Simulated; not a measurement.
# BaH: one candidate structure

Where does BaH go from the start given, ZrSi type (Cmcm, No. 63)?

Program: an electronic-structure code. Level of theory: DFT PBE, scalar-relativistic, plane waves, PAW. These are calculated values, not measurements.

## (1) Starting point

It takes space group Cmcm (No. 63, orthorhombic). Conventional cell: a = 4.173 Å, b = 10.996 Å, c = 4.156 Å, α = 90.00°, β = 90.00°, γ = 90.00°. Around Ba (site symmetry m2m) lie 7 H at 3.04 to 3.22 Å. H (site symmetry m2m) has 2 H at 2.69 Å and 7 Ba at 3.04 to 3.22 Å as nearest neighbours.

Structure file:

```xyz
4
Lattice="2.0867 -5.4978 0.0000 2.0867 5.4978 0.0000 0.0000 0.0000 4.1556" Properties=species:S:1:pos:R:3 pbc="T T T"
Ba    2.0867    1.6009    3.1167
Ba    2.0867   -1.6009    1.0389
H     2.0867    4.6445    3.1167
H     2.0867   -4.6445    1.0389
```

This is candidate A: ZrSi type (Cmcm, No. 63).

## (2) Probe: one point at the start (candidate A)

Input file input.yaml:

```yaml
crystal:
  lattice:
    - [2.0866751727, -5.4977570901, 0.0]
    - [2.0866751727, 5.4977570901, 0.0]
    - [0.0, 0.0, 4.1556102801]
  atoms:
    - { symbol: Ba, position: [0.3544, 0.6456, 0.75] }
    - { symbol: Ba, position: [0.6456, 0.3544, 0.25] }
    - { symbol: H, position: [0.0776, 0.9224, 0.75] }
    - { symbol: H, position: [0.9224, 0.0776, 0.25] }
basis:
  ecutwfc: 420
kpoints:
  mp_grid: { grid: [6, 6, 4] }
hamiltonian:
  xc: pbe
scf:
  occupations: { method: gaussian, width: 0.1 }
  lower_state_search: "off"
output:
  forces: true
  stress: true
  eigenvalues: true
```

Run with:

```sh
> dft run input.yaml --threads 1 --pin off --max-ram 2560MiB --backend cpu --events-out ev --progress --plain --runs-dir out
```

The program printed, cut to the lines that bear on the results:

```text
Warning: RAYON_NUM_THREADS=1 ignored (pool sized by the plan → 1); use --threads N
[...]
Pseudopotentials: kind: paw
Pseudopotential: Ba, paw, valence charge 10, recommended cutoff 420 eV (normal), Ba.paw
Pseudopotential: H, paw, valence charge 1, recommended cutoff 420 eV (normal), H.paw
Functional definition: PBE
[...]
Crystal: 4 atoms, lattice volume = 95.347 Å³
Basis set: ecut = 420 eV, 1829 PW (Γ), exchange–correlation on 80×80×60 points (8 copies of the dense FFT grid, shifted against one another)
Bands: 15, of which v1, the nominal top of the filled ones, is band 11 counted from 1 (10 counted from 0)
Symmetry: 8 space group operations
Space group: Cmcm (ITA 63), of the structure as read, at distance tolerance 4.6e-5 Å
[...]
Free energy (F): -11930.766276 eV
[...]
E sigma→0 (E₀):  -11930.751587 eV
Entropy (-TS):   -0.029378 eV (-7.344 meV/atom)
Fermi energy:    8.624298 eV
[...]
--- Forces (eV/Å), atoms counted from 1 ---
  atom   1  Ba     0.00000000    -0.85026255     0.00000000
  atom   2  Ba    -0.00000000     0.85026255    -0.00000000
  atom   3  H      0.00000000    -0.57943704     0.00000000
  atom   4  H     -0.00000000     0.57943704    -0.00000000
[...]
--- Stress (GPa, compression-positive) ---
       -2.177395      -0.000000       0.000000
       -0.000000       0.995922       0.000000
        0.000000       0.000000       2.893406
  P = ⅓ Tr σ = 0.5706 GPa (5.706 kbar)
--- Band table (eV; the first three rows and the last of 39) ---
  k-point 0: bands = ["-20.2304", "-19.9148", "-6.0624", "-5.4385", "-5.2634", "-4.8472", "-4.7905", "-4.7344", "3.4533", "5.1790", "7.9371", "9.5357", "9.9378", "10.6933", "11.2510"]
[...]
```

Wall time 4.7 s (1 thread of Arm Neoverse V1, shared host); peak memory 0.36 GiB.

The probe gives pressure 0.6 GPa, largest force 0.85 eV/Å, gap on this mesh none (metal). With stress or forces this large, a rough relaxation on a coarse mesh goes ahead of the careful one.

## (3) Rough relaxation on the coarse mesh (candidate A)

Edit input.yaml of step 2 so:

```diff
@@ -13,3 +13,3 @@
 kpoints:
-  mp_grid: { grid: [6, 6, 4] }
+  mp_grid: { grid: [4, 4, 4] }
 hamiltonian:
@@ -23 +23,6 @@
   eigenvalues: true
+relax:
+  adjacent_minimum: "off"
+  f_tol: 0.04
+  max_steps: 70
+  cell: { stress_tol: 0.4 }
```

Run with:

```sh
> dft run input.yaml --threads 1 --pin off --max-ram 2560MiB --backend cpu --events-out ev --progress --plain --runs-dir out
```

The program printed:

```text
Warning: RAYON_NUM_THREADS=1 ignored (pool sized by the plan → 1); use --threads N
Engine: dft, aarch64-unknown-linux-gnu
[... 4 set-up lines as earlier in the session ...]
  parameter kappa = 0.804
  parameter beta = 0.06672455060314922
  exchange = pbe_x(kappa = kappa, mu = beta*pi^2/3)
  correlation = pbe_c(beta = beta)
Crystal: 4 atoms, lattice volume = 95.347 Å³
Basis set: ecut = 420 eV, 1829 PW (Γ), exchange–correlation on 80×80×60 points (8 copies of the dense FFT grid, shifted against one another)
Bands: 15, of which v1, the nominal top of the filled ones, is band 11 counted from 1 (10 counted from 0)
[... 2 set-up lines as earlier in the session ...]
k-points: 21 of 64
Non-local potential: Ba, projectors of the file, l = 0: 3, l = 1: 2, l = 2: 2, l = 3: 2
Non-local potential: H, projectors of the file, l = 0: 2, l = 1: 1
PAW form: soft (Blöchl's): semilocal exchange-correlation on the pseudo side does not see the compensation charge
PAW one-centre angular grid: Ba, 194 points (default); XC on 64 Gauss nodes
PAW one-centre angular grid: H, 110 points (default); XC on 64 Gauss nodes
Initial density: superposition of atomic densities (neutral atoms: chi_scale 0, normalization atom), corrected by the library's trained network
Initial wavefunctions: pseudopotential atomic-orbital guess
Functional: x = pbe(κ = 0.804, μ = 0.2195149727645171), c = pbe(β = 0.06672455060314922)
SCF iter   1: F=—  HF=-11930.813437 eV  |F-HF|=—  |Δ(HF+E_count)|=         —  Δρ=3.32e-3  dr2=1.79e-2  ethr=1.77e-3  ⟨swp⟩=7.1  Hψ=2068  notcnv=0
preconditioner: auto → Kerker (q_TF=auto, 2.137 Å⁻¹)  [metal: Δε(μ)=0.039 eV  Ē_g=11.314 eV  σ=0.100 eV  W_gap=0.21  n_scr=12 (ndim 8)  ℏωp=16.1 eV  f_vac=0.000  D(μ)=3.94/eV (n_scr^D=26)]
SCF iter   2: F=—  HF=-11930.810911 eV  |F-HF|=—  |Δ(HF+E_count)|=   2.53e-3  Δρ=1.83e-3  dr2=6.23e-3  ethr=8.14e-5  ⟨swp⟩=1.3  Hψ=524  notcnv=0
SCF iter   3: F=—  HF=-11930.810058 eV  |F-HF|=—  |Δ(HF+E_count)|=   8.53e-4  Δρ=5.15e-4  dr2=3.03e-4  ethr=2.83e-5  ⟨swp⟩=3.0  Hψ=546  notcnv=0
SCF iter   4: F=—  HF=-11930.810085 eV  |F-HF|=—  |Δ(HF+E_count)|=   2.68e-5  Δρ=1.62e-4  dr2=4.39e-5  ethr=1.38e-6  ⟨swp⟩=1.6  Hψ=390  notcnv=0
SCF iter   5: F=—  HF=-11930.810086 eV  |F-HF|=—  |Δ(HF+E_count)|=   1.82e-6  Δρ=3.68e-5  dr2=2.41e-6  ethr=2.00e-7  ⟨swp⟩=2.5  Hψ=500  notcnv=0
SCF iter   6: F=—  HF=-11930.810087 eV  |F-HF|=—  |Δ(HF+E_count)|=   6.27e-7  Δρ=9.85e-6  dr2=1.41e-7  ethr=1.10e-8  ⟨swp⟩=2.5  Hψ=470  notcnv=0
SCF iter   7: F=-11930.810087 eV  HF=-11930.810087 eV  |F-HF|=1.72e-9  |Δ(HF+E_count)|=   6.41e-8  Δρ=1.63e-6  dr2=2.66e-9  ethr=4.55e-10  ⟨swp⟩=5.1  Hψ=1442  notcnv=0
SCF 1 converged in 7 iterations: F = -11930.810087 eV  dr2 = 2.66e-9
relax step   1: F+E_penalty+E_count = -11930.81008705 eV  Δ(F+E_penalty+E_count) = +0.000e0 eV  max|allowed force component| = 8.397e-1 eV/Å  Δτ_max = 0.0000 Å  P = +0.328 GPa  Ω = 95.347 Å³  (7 SCF iters, dr2 threshold 1.00e-7 eV, accepted)
Crystal: 4 atoms, lattice volume = 95.645 Å³
Basis set: ecut = 420 eV, 1859 PW (Γ), exchange–correlation on 80×80×60 points (8 copies of the dense FFT grid, shifted against one another)
Initial density: handed on by an earlier stage of this run
Initial wavefunctions: those handed on with the density
iter 1 solved again at ethr=9.21e-4 eV; its pass at ethr=3.10e-3 eV (dr2=2.03e-1 eV) is discarded
SCF iter   1: F=—  HF=-11931.185327 eV  |F-HF|=—  |Δ(HF+E_count)|=         —  Δρ=8.51e-3  dr2=2.04e-1  ethr=9.21e-4  ⟨swp⟩=1.0  Hψ=2587  notcnv=0
preconditioner: auto → Kerker (q_TF=auto, 2.136 Å⁻¹)  [metal: Δε(μ)=0.044 eV  Ē_g=11.467 eV  σ=0.100 eV  W_gap=0.24  n_scr=12 (ndim 8)  ℏωp=16.1 eV  f_vac=0.000  D(μ)=3.23/eV (n_scr^D=26)]
SCF iter   2: F=—  HF=-11931.159690 eV  |F-HF|=—  |Δ(HF+E_count)|=   2.56e-2  Δρ=5.47e-3  dr2=9.47e-2  ethr=9.21e-4  ⟨swp⟩=1.0  Hψ=317  notcnv=0
SCF iter   3: F=—  HF=-11931.137458 eV  |F-HF|=—  |Δ(HF+E_count)|=   2.22e-2  Δρ=9.60e-4  dr2=6.84e-4  ethr=4.30e-4  ⟨swp⟩=3.0  Hψ=605  notcnv=0
SCF iter   4: F=—  HF=-11931.137716 eV  |F-HF|=—  |Δ(HF+E_count)|=   2.59e-4  Δρ=2.42e-4  dr2=1.67e-4  ethr=3.11e-6  ⟨swp⟩=2.2  Hψ=532  notcnv=0
SCF iter   5: F=—  HF=-11931.137714 eV  |F-HF|=—  |Δ(HF+E_count)|=   2.88e-6  Δρ=7.56e-5  dr2=1.07e-5  ethr=7.59e-7  ⟨swp⟩=2.5  Hψ=455  notcnv=0
SCF iter   6: F=—  HF=-11931.137715 eV  |F-HF|=—  |Δ(HF+E_count)|=   1.27e-6  Δρ=1.54e-5  dr2=4.04e-7  ethr=4.88e-8  ⟨swp⟩=2.1  Hψ=511  notcnv=0
SCF iter   7: F=-11931.137715 eV  HF=-11931.137715 eV  |F-HF|=6.21e-9  |Δ(HF+E_count)|=   7.64e-8  Δρ=4.20e-6  dr2=2.68e-8  ethr=1.82e-9  ⟨swp⟩=7.3  Hψ=1880  notcnv=0
SCF 2 converged in 7 iterations: F = -11931.137715 eV  dr2 = 2.68e-8
relax step   2: F+E_penalty+E_count = -11931.13771491 eV  Δ(F+E_penalty+E_count) = -3.276e-1 eV  max|allowed force component| = 1.611e-1 eV/Å  Δτ_max = 0.1971 Å  P = +0.338 GPa  Ω = 95.645 Å³  energy of the carried Pulay correction = -7.142e-5 eV  (7 SCF iters, dr2 threshold 4.00e-7 eV, accepted)
Crystal: 4 atoms, lattice volume = 93.964 Å³
Basis set: ecut = 420 eV, 1855 PW (Γ), exchange–correlation on 80×80×60 points (8 copies of the dense FFT grid, shifted against one another)
iter 1 solved again at ethr=6.85e-5 eV; its pass at ethr=3.10e-3 eV (dr2=1.51e-2 eV) is discarded
SCF iter   1: F=—  HF=-11931.279282 eV  |F-HF|=—  |Δ(HF+E_count)|=         —  Δρ=3.26e-3  dr2=1.52e-2  ethr=6.85e-5  ⟨swp⟩=2.0  Hψ=3011  notcnv=0
preconditioner: auto → Kerker (q_TF=auto, 2.142 Å⁻¹)  [metal: Δε(μ)=0.079 eV  Ē_g=11.508 eV  σ=0.100 eV  W_gap=0.42  n_scr=12 (ndim 8)  ℏωp=16.3 eV  f_vac=0.000  D(μ)=2.32/eV (n_scr^D=12)]
SCF iter   2: F=—  HF=-11931.277264 eV  |F-HF|=—  |Δ(HF+E_count)|=   2.02e-3  Δρ=1.99e-3  dr2=7.28e-3  ethr=6.85e-5  ⟨swp⟩=1.0  Hψ=316  notcnv=0
SCF iter   3: F=—  HF=-11931.276317 eV  |F-HF|=—  |Δ(HF+E_count)|=   9.47e-4  Δρ=8.33e-4  dr2=5.83e-4  ethr=3.31e-5  ⟨swp⟩=2.5  Hψ=473  notcnv=0
SCF iter   4: F=—  HF=-11931.276327 eV  |F-HF|=—  |Δ(HF+E_count)|=   9.83e-6  Δρ=4.38e-4  dr2=2.65e-4  ethr=2.65e-6  ⟨swp⟩=3.0  Hψ=546  notcnv=0
SCF iter   5: F=—  HF=-11931.276263 eV  |F-HF|=—  |Δ(HF+E_count)|=   6.35e-5  Δρ=1.75e-4  dr2=4.02e-5  ethr=1.21e-6  ⟨swp⟩=2.0  Hψ=361  notcnv=0
SCF iter   6: F=—  HF=-11931.276251 eV  |F-HF|=—  |Δ(HF+E_count)|=   1.21e-5  Δρ=3.08e-5  dr2=1.34e-6  ethr=1.83e-7  ⟨swp⟩=2.6  Hψ=529  notcnv=0
SCF iter   7: F=-11931.276251 eV  HF=-11931.276251 eV  |F-HF|=1.02e-8  |Δ(HF+E_count)|=   2.50e-7  Δρ=4.16e-6  dr2=2.23e-8  ethr=1.82e-9  ⟨swp⟩=9.2  Hψ=2476  notcnv=0
SCF 3 converged in 7 iterations: F = -11931.276251 eV  dr2 = 2.23e-8
relax step   3: F+E_penalty+E_count = -11931.27625084 eV  Δ(F+E_penalty+E_count) = -1.385e-1 eV  max|allowed force component| = 9.933e-2 eV/Å  Δτ_max = 0.0441 Å  P = +0.888 GPa  Ω = 93.964 Å³  energy of the carried Pulay correction = +3.338e-4 eV  (7 SCF iters, dr2 threshold 4.00e-7 eV, accepted)
[... from here on, the SCF cycles and remarks between the steps are left out ...]
relax step   4: F+E_penalty+E_count = -11931.37447472 eV  Δ(F+E_penalty+E_count) = -9.822e-2 eV  max|allowed force component| = 8.903e-2 eV/Å  Δτ_max = 0.0266 Å  P = +0.561 GPa  Ω = 95.827 Å³  energy of the carried Pulay correction = -1.149e-4 eV  (6 SCF iters, dr2 threshold 4.00e-7 eV, accepted)
relax step   5: F+E_penalty+E_count = -11931.46764077 eV  Δ(F+E_penalty+E_count) = -9.317e-2 eV  max|allowed force component| = 1.573e-1 eV/Å  Δτ_max = 0.0504 Å  P = +0.462 GPa  Ω = 97.563 Å³  energy of the carried Pulay correction = -5.251e-4 eV  (6 SCF iters, dr2 threshold 4.00e-7 eV, accepted)
relax step   6: F+E_penalty+E_count = -11931.57745239 eV  Δ(F+E_penalty+E_count) = -1.098e-1 eV  max|allowed force component| = 1.921e-1 eV/Å  Δτ_max = 0.1058 Å  P = +0.339 GPa  Ω = 99.584 Å³  energy of the carried Pulay correction = -9.934e-4 eV  (6 SCF iters, dr2 threshold 4.00e-7 eV, accepted)
relax step   7: F+E_penalty+E_count = -11931.65434162 eV  Δ(F+E_penalty+E_count) = -7.689e-2 eV  max|allowed force component| = 5.699e-2 eV/Å  Δτ_max = 0.1592 Å  P = +0.134 GPa  Ω = 101.616 Å³  energy of the carried Pulay correction = -1.454e-3 eV  (6 SCF iters, dr2 threshold 4.00e-7 eV, accepted)
relax step   8: F+E_penalty+E_count = -11931.65449269 eV  Δ(F+E_penalty+E_count) = -1.511e-4 eV  max|allowed force component| = 8.718e-2 eV/Å  Δτ_max = 0.0502 Å  P = +0.157 GPa  Ω = 102.297 Å³  energy of the carried Pulay correction = -1.607e-3 eV  (6 SCF iters, dr2 threshold 4.00e-7 eV, accepted)
relax step   9: F+E_penalty+E_count = -11931.65809161 eV  Δ(F+E_penalty+E_count) = -3.599e-3 eV  max|allowed force component| = 1.300e-2 eV/Å  Δτ_max = 0.0117 Å  P = -0.042 GPa  Ω = 102.857 Å³  energy of the carried Pulay correction = -1.732e-3 eV  (6 SCF iters, dr2 threshold 4.00e-7 eV, accepted)
relax step  10: F+E_penalty+E_count = -11931.67760570 eV  Δ(F+E_penalty+E_count) = -1.951e-2 eV  max|allowed force component| = 1.375e-2 eV/Å  Δτ_max = 0.0000 Å  P = +0.131 GPa  Ω = 102.857 Å³  stress off target by 5.41e-1 GPa  SCF on the basis re-selected at this cell (its energy is not comparable with the rows above)  (5 SCF iters)
relax step  11: F+E_penalty+E_count = -11931.68019933 eV  Δ(F+E_penalty+E_count) = -2.594e-3 eV  max|allowed force component| = 1.882e-2 eV/Å  Δτ_max = 0.0067 Å  P = +0.047 GPa  Ω = 103.647 Å³  energy of the carried Pulay correction = -1.872e-4 eV  (5 SCF iters, dr2 threshold 4.00e-7 eV, accepted)
Basis set: ecut = 420 eV, 2013 PW (Γ), exchange–correlation on 100×100×54 points (8 copies of the dense FFT grid, shifted against one another)
iter 1 solved again at ethr=1.50e-6 eV; its pass at ethr=3.10e-3 eV (dr2=3.31e-4 eV) is discarded
SCF iter   1: F=—  HF=-11931.680389 eV  |F-HF|=—  |Δ(HF+E_count)|=         —  Δρ=4.06e-5  dr2=1.20e-7  ethr=1.50e-6  ⟨swp⟩=2.5  Hψ=2765  notcnv=0
eigensolver tolerance schedule: the retry pair's looser diagonalisation over-reported the residual by 2754.41 of it (diagonalisation noise at an unbounded share of the residual, at the tolerance the schedule requests for it); recorded, not acted on — ethr = c·dr2/N_el stays at c = 1.0e-1
preconditioner: auto → Kerker (q_TF=auto, 2.107 Å⁻¹)  [metal: Δε(μ)=0.089 eV  Ē_g=11.579 eV  σ=0.100 eV  W_gap=0.46  n_scr=14 (ndim 8)  ℏωp=15.5 eV  f_vac=0.000  D(μ)=2.00/eV (n_scr^D=14)]
SCF iter   2: F=—  HF=-11931.680404 eV  |F-HF|=—  |Δ(HF+E_count)|=   1.55e-5  Δρ=2.09e-5  dr2=4.87e-8  ethr=5.46e-10  ⟨swp⟩=2.9  Hψ=662  notcnv=0
SCF iter   3: F=—  HF=-11931.680409 eV  |F-HF|=—  |Δ(HF+E_count)|=   4.48e-6  Δρ=1.82e-6  dr2=4.45e-9  ethr=2.21e-10  ⟨swp⟩=2.2  Hψ=415  notcnv=0
SCF iter   4: F=-11931.680409 eV  HF=-11931.680409 eV  |F-HF|=9.69e-9  |Δ(HF+E_count)|=  9.91e-10  Δρ=1.10e-6  dr2=5.94e-10  ethr=1.16e-11  ⟨swp⟩=5.2  Hψ=1491  notcnv=0
SCF 12 converged in 4 iterations: F = -11931.680409 eV  dr2 = 5.94e-10
relax step  12: F+E_penalty+E_count = -11931.68040864 eV  Δ(F+E_penalty+E_count) = -2.093e-4 eV  max|allowed force component| = 1.871e-2 eV/Å  Δτ_max = 0.0000 Å  P = +0.047 GPa  Ω = 103.647 Å³  stress off target by 1.88e-1 GPa  SCF on the basis re-selected at this cell (its energy is not comparable with the rows above)  (4 SCF iters)
basis re-selected at this cell: Δ(F+E_penalty+E_count) = -2.093e-4 eV, ΔP = -0.000 GPa vs the last step (what re-selecting the basis moved, of the pressure what is left beyond the Pulay correction that the steps carried, after the strain that the cell walked since its last selection, with what the two solves' SCF thresholds leave and, on support functions, any second-order correction that the steps lacked; it is no measure of the basis error at this ecutwfc). The dense FFT grid was sized anew with the basis: this SCF ran on 50×50×27 points, the steps before it on 48×48×27, so part of this shift can come from that change (see relax.cell in the input reference). This SCF's stress stands 1.88e-1 GPa from its target on what of the cell is left free (relax.cell.stress_tol is 4.00e-1 GPa) and its largest allowed force component is 1.87e-2 eV/Å (relax.f_tol is 4.00e-2 eV/Å): within both
SCF converged after 4 iterations
Free energy (F): -11931.680409 eV
Harris-Foulkes:  -11931.680409 eV  (|F-HF|=9.69e-9)
Internal energy: -11931.670388 eV  (E = F + TS)
E sigma→0 (E₀):  -11931.675398 eV
Entropy (-TS):   -0.010021 eV (-2.505 meV/atom)
Fermi energy:    7.738008 eV
--- Per-component energies (eV) ---
  E_band       = -129.305051
  E_kinetic    = 362.537795
  E_local      = -680.298560  (includes V_loc(G=0)·N_el)
  E_nonlocal   = 116.861852
  E_hartree    = 219.169860
  E_xc         = -353.700465
  E_vxc        = -294.080070  (∫ρ·V_xc dr)
  E_paw        = -10452.611972  (= ΣΔE_a)
  E_vpaw       = -72.663619  (= ΣTr[D̂ρ^β])
  E_aug_tail   = -0.002187  (compensation charges beyond the density's cutoff)
  E_ewald      = -1143.626711
  E_smearing   = -0.010021  (= −TS)
  E_closure    = -0.000000  (closes the sum)
  Σ components = -11931.680409   (vs F -11931.680409, Δ=0.00e0)
--- Forces (eV/Å), atoms counted from 1 ---
  atom   1  Ba     0.00000000     0.01871046     0.00000000
  atom   2  Ba     0.00000000    -0.01871046     0.00000000
  atom   3  H      0.00000000     0.00027154     0.00000000
  atom   4  H      0.00000000    -0.00027154     0.00000000
  max |Σ_I F_I| component: 6.94e-18 eV/Å
--- Stress (GPa, compression-positive) ---
       -0.049904       0.000000       0.000000
       -0.000000       0.188109       0.000000
        0.000000       0.000000       0.003292
  P = ⅓ Tr σ = 0.0472 GPa (0.472 kbar)
--- Band table (eV; the first three rows and the last of 21) ---
  k-point 0: bands = ["-21.1872", "-21.0409", "-6.8796", "-6.1656", "-5.8629", "-5.8411", "-5.8396", "-5.7313", "2.4678", "3.9446", "7.2855", "7.9608", "8.3913", "9.4676", "10.0142"]
  k-point 1: bands = ["-21.1413", "-21.0370", "-6.7980", "-6.5485", "-6.1775", "-5.8893", "-5.7966", "-5.7193", "3.1905", "4.5418", "7.7035", "8.0008", "8.3542", "8.4786", "10.2733"]
  k-point 2: bands = ["-21.0640", "-21.0640", "-6.8582", "-6.8582", "-6.1456", "-6.1456", "-5.7301", "-5.7301", "4.4199", "4.4199", "7.7946", "7.7946", "8.4562", "8.4562", "10.3016"]
  k-point 20: bands = ["-21.0639", "-21.0639", "-6.9372", "-6.9372", "-6.0449", "-6.0449", "-5.7302", "-5.7302", "4.4063", "4.4063", "7.2944", "7.2944", "8.1816", "8.1816", "10.7683"]
--- Relaxed structure (10 steps of the walk, 10 accepted, 2 SCFs on fresh bases) ---
  F+E_penalty+E_count = -11931.68040864 eV   max|allowed force component| = 1.871e-2 eV/Å   (the final SCF, on the basis selected at the relaxed cell)
  cell:  # Å, volume = 103.6473 Å³
    - [1.8526254352541573, -6.938468467905043, 1.6449202971927775e-17]
    - [1.8526254352541573, 6.938468467905043, 1.6449202971927818e-17]
    - [3.275856149721018e-17, 1.5876505417372657e-32, 4.031594177720725]
  atoms:
    - { symbol: Ba, position: [0.3888664664449992, 0.611133533555001, 0.7500000000000002] }
    - { symbol: Ba, position: [0.611133533555001, 0.3888664664449992, 0.25] }
    - { symbol: H, position: [0.06154574329205264, 0.9384542567079476, 0.7500000000000002] }
    - { symbol: H, position: [0.9384542567079476, 0.061545743292052646, 0.25] }
```

It took 39 s on 1 thread of Arm Neoverse V1, shared host; peak memory 0.37 GiB.

Step by step:

```
step  E - E(step 1) (eV/cell)  largest force component (eV/Å)  pressure (GPa)  volume (Å³)
   1                   0.0000                          0.8397            0.33        95.35
   2                  -0.3276                          0.1611            0.34        95.65
   3                  -0.4662                          0.0993            0.89        93.96
   4                  -0.5644                          0.0890            0.56        95.83
   5                  -0.6576                          0.1573            0.46        97.56
   6                  -0.7674                          0.1921            0.34        99.58
   7                  -0.8443                          0.0570            0.13       101.62
   8                  -0.8444                          0.0872            0.16       102.30
   9                  -0.8480                          0.0130           -0.04       102.86
  10                  -0.8675                          0.0138            0.13       102.86
  11                  -0.8701                          0.0188            0.05       103.65
  12                  -0.8703                          0.0187            0.05       103.65
```

Step 1 is the start. Steps 10, 12 each repeat the geometry before them on a plane-wave basis chosen anew, so the energy can jump there without any move.

Lengths and angles in the start's conventional setting:

|  | before | after | change |
| --- | --- | --- | --- |
| a (Å) | 4.173 | 3.705 | -11.2 % |
| b (Å) | 10.996 | 13.877 | +26.2 % |
| c (Å) | 4.156 | 4.032 | -3.0 % |
| volume (Å³/atom) | 23.84 | 25.91 | +8.7 % |
| shortest distance (Å) | 2.689 | 2.642 | -1.7 % |
| space group (0.01 Å) | Cmcm | Cmcm | same |

The run keeps the 8 symmetry operations of the start, so it could not have lowered the symmetry.

[end of part 1 of 3]
